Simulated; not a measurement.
# CaTiN2: the cost of one run

Program: an electronic-structure code. Level of theory: DFT PBE, scalar-relativistic, plane waves, PAW. These are calculated values, not measurements.

**1. The structure to begin with**

Symmetry: P4/mmm, No. 123, tetragonal system. Conventional cell: a = 3.756 Å, b = 3.756 Å, c = 3.756 Å, α = 90.00°, β = 90.00°, γ = 90.00°. Ca (site symmetry 4/mmm) has 4 Ti at 2.66 Å and 8 N at 2.66 Å in its first shell of neighbours. Ti (site symmetry 4/mmm) is surrounded by 4 Ca at 2.66 Å and 8 N at 2.66 Å. Around N (site symmetry mmm) lie 4 Ca at 2.66 Å and 4 Ti at 2.66 Å and 4 N at 2.66 Å.

As a file:

```cif
data_structure
_symmetry_space_group_name_H-M 'P 1'
_symmetry_Int_Tables_number 1
_cell_length_a 3.7556
_cell_length_b 3.7556
_cell_length_c 3.7556
_cell_angle_alpha 90.000
_cell_angle_beta 90.000
_cell_angle_gamma 90.000
_cell_volume 52.97
loop_
_atom_site_label
_atom_site_type_symbol
_atom_site_fract_x
_atom_site_fract_y
_atom_site_fract_z
_atom_site_occupancy
Ca1 Ca 0.00000 0.00000 0.00000 1
Ti1 Ti 0.50000 0.50000 0.00000 1
N1 N 0.00000 0.50000 0.50000 1
N2 N 0.50000 0.00000 0.50000 1
```

(A quick probe on a coarse mesh, which set the mesh and smearing, is not shown.)

**3. Rough relaxation on the coarse mesh**

Contents of input.yaml:

```yaml
crystal:
  lattice:
    - [3.7555730776, 0.0, 0.0]
    - [0.0, 3.7555730776, 0.0]
    - [0.0, 0.0, 3.7555730776]
  atoms:
    - { symbol: Ca, position: [0.0, 0.0, 0.0], spin: 0.15 }
    - { symbol: Ti, position: [0.5, 0.5, 0.0], spin: 1.22 }
    - { symbol: "N", position: [0.0, 0.5, 0.5], spin: -0.24 }
    - { symbol: "N", position: [0.5, 0.0, 0.5], spin: -0.24 }
basis:
  ecutwfc: 420
kpoints:
  mp_grid: { grid: [4, 4, 4] }
hamiltonian:
  xc: pbe
scf:
  occupations: { method: gaussian, width: 0.1 }
  lower_state_search: "off"
output:
  forces: true
  stress: true
  eigenvalues: true
  populations: true
magnetization:
  spin_polarized: true
relax:
  adjacent_minimum: "off"
  f_tol: 0.04
  max_steps: 70
  cell: { stress_tol: 0.4 }
```

On the command line:

```console
> dft run input.yaml --threads 1 --pin off --max-ram 2560MiB --backend cpu --events-out ev --progress --plain --runs-dir out
```

What time and memory should one allow on 1 thread of Oxide Virtual Turin-like (Zen 5), shared host?

About 41 s, with a peak of 0.39 GiB.
